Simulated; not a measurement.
# Ca2Be: candidate structures, part 2 of 4

Aim: relax 2 candidate structures of Ca2Be by the same steps and rank them by energy.

DFT PBE, scalar-relativistic, plane waves, PAW.

## Step 5: Full relaxation (candidate A)

Contents of input.yaml:

```yaml
crystal:
  lattice:
    - [5.28531848, 0.0, 0.0]
    - [-2.64265924, 4.5772200708, 0.0]
    - [0.0, 0.0, 3.1762832441]
  atoms:
    - { symbol: Ca, position: [0.3333333333, 0.6666666667, 0.5] }
    - { symbol: Ca, position: [0.6666666667, 0.3333333333, 0.5] }
    - { symbol: Be, position: [0.0, 0.0, 0.0] }
basis:
  ecutwfc: 420
kpoints:
  mp_grid: { grid: [12, 12, 14] }
hamiltonian:
  xc: pbe
scf:
  occupations: { method: gaussian, width: 0.1 }
output:
  forces: true
  stress: true
  eigenvalues: true
relax:
  adjacent_minimum: "off"
  f_tol: 0.01
  max_steps: 80
  cell: { stress_tol: 0.05 }
```

Command:

```
$ dft run input.yaml --threads 1 --pin off --max-ram 2560MiB --backend cpu --events-out ev --progress --plain --runs-dir out
```

What it wrote (excerpt; [...] marks lines left out):

```text
Warning: RAYON_NUM_THREADS=1 ignored (pool sized by the plan → 1); use --threads N
[...]
Pseudopotentials: kind: paw
Pseudopotential: Ca, paw, valence charge 10, recommended cutoff 420 eV (normal), Ca.paw
Pseudopotential: Be, paw, valence charge 2, recommended cutoff 420 eV (normal), Be.paw
Functional definition: PBE
[...]
Crystal: 3 atoms, lattice volume = 76.841 Å³
[...]
  F+E_penalty+E_count = -3724.59886837 eV   max|allowed force component| = 7.710e-17 eV/Å   (the final SCF, on the basis selected at the relaxed cell)
  cell:  # Å, volume = 77.0669 Å³
    - [5.265664909163792, 0.0, 0.0]
    - [-2.632832454581896, 4.560199579152123, 0.0]
    - [0.0, 0.0, 3.209453441776069]
  atoms:
    - { symbol: Ca, position: [0.33333333333333326, 0.6666666666666665, 0.5] }
    - { symbol: Ca, position: [0.6666666666666666, 0.33333333333333326, 0.5] }
    - { symbol: Be, position: [1.6049872726693534e-35, 2.805094088556173e-35, 0.0] }
```

It took 45 s on 1 thread of Arm Neoverse V1, shared host; peak memory 0.44 GiB.

The steps of the relaxation:

```
step  E - E(step 1) (eV/cell)  largest force component (eV/Å)  pressure (GPa)  volume (Å³)
   1                   0.0000                          0.0000            0.09        76.84
   2                  -0.0028                          0.0000            0.00        77.09
   3                  -0.0033                          0.0000            0.01        77.07
   4                  -0.0033                          0.0000            0.01        77.07
```

Step 1 is the start. Step 4 repeats the geometry before it on a plane-wave basis chosen anew for that cell, so its energy need not be comparable with the rows above.

|  | before | after | change |
| --- | --- | --- | --- |
| a (Å) | 5.285 | 5.266 | -0.4 % |
| b (Å) | 5.285 | 5.266 | -0.4 % |
| c (Å) | 3.176 | 3.209 | +1.0 % |
| volume (Å³/atom) | 25.61 | 25.69 | +0.3 % |
| shortest distance (Å) | 3.051 | 3.040 | -0.4 % |
| space group (0.01 Å) | P6/mmm | P6/mmm | same |

Forces and stress were held to the start's 24 operations: a distortion of lower symmetry was not tested.

## Step 6: Candidate B: TbCd2 type (P6/mmm, No. 191)

The structure is hexagonal, space group P6/mmm (No. 191). The conventional cell has a = 4.599 Å, b = 4.599 Å, c = 3.235 Å, α = 90.00°, β = 90.00°, γ = 120.00°. Ca (site symmetry -6m2) has 3 Ca at 2.66 Å as nearest neighbours. Be (site symmetry 6/mmm) is surrounded by 12 Ca at 3.11 Å and 2 Be at 3.23 Å.

```cif
data_structure
_symmetry_space_group_name_H-M 'P6/mmm'
_symmetry_Int_Tables_number 191
_cell_length_a 4.5991
_cell_length_b 4.5991
_cell_length_c 3.2348
_cell_angle_alpha 90.000
_cell_angle_beta 90.000
_cell_angle_gamma 120.000
_cell_volume 59.25
loop_
_atom_site_label
_atom_site_type_symbol
_atom_site_symmetry_multiplicity
_atom_site_Wyckoff_symbol
_atom_site_fract_x
_atom_site_fract_y
_atom_site_fract_z
_atom_site_occupancy
Ca1 Ca 2 d 0.33333 0.66667 0.50000 1
Be1 Be 1 a 0.00000 0.00000 0.00000 1
```

## Step 7: Quick check of gap, pressure and forces (candidate B)

Contents of input.yaml:

```yaml
crystal:
  lattice:
    - [4.5990615046, 0.0, 0.0]
    - [-2.2995307524, 3.9829040966, 0.0]
    - [0.0, 0.0, 3.2348152176]
  atoms:
    - { symbol: Ca, position: [0.3333333333, 0.6666666667, 0.5] }
    - { symbol: Ca, position: [0.6666666667, 0.3333333333, 0.5] }
    - { symbol: Be, position: [0.0, 0.0, 0.0] }
basis:
  ecutwfc: 420
kpoints:
  mp_grid: { grid: [6, 6, 6] }
hamiltonian:
  xc: pbe
scf:
  occupations: { method: gaussian, width: 0.1 }
  lower_state_search: "off"
output:
  forces: true
  stress: true
  eigenvalues: true
```

Command:

```
$ dft run input.yaml --threads 1 --pin off --max-ram 2560MiB --backend cpu --events-out ev --progress --plain --runs-dir out
```

What it wrote (excerpt; [...] marks lines left out):

```text
[...]
SCF converged after 6 iterations
Free energy (F): -3723.888379 eV
[...]
E sigma→0 (E₀):  -3723.882368 eV
Entropy (-TS):   -0.012024 eV (-4.008 meV/atom)
Fermi energy:    8.425651 eV
[...]
--- Forces (eV/Å), atoms counted from 1 ---
  atom   1  Ca    -0.00000000    -0.00000000     0.00000000
  atom   2  Ca     0.00000000     0.00000000    -0.00000000
  atom   3  Be    -0.00000000     0.00000000     0.00000000
[...]
--- Stress (GPa, compression-positive) ---
       12.971700       0.000000       0.000000
        0.000000      12.971700       0.000000
        0.000000       0.000000       4.477032
  P = ⅓ Tr σ = 10.1401 GPa (101.401 kbar)
--- Band table (eV; the first three rows and the last of 28) ---
  k-point 0: bands = ["-32.7106", "-32.1645", "-14.3119", "-14.3119", "-13.2943", "-13.0219", "-13.0219", "-12.9095", "3.1420", "8.4256", "8.4256", "9.0609", "11.3763", "11.4838", "11.4838"]
[...]
```

It took 1.8 s on 1 thread of Arm Neoverse V1, shared host; peak memory 0.3 GiB.

The probe gives pressure 10.1 GPa, largest force 0.00 eV/Å, gap on this mesh none (metal). With stress or forces this large, a rough relaxation on a coarse mesh goes ahead of the careful one.

(Continued in part 3 of 4.)
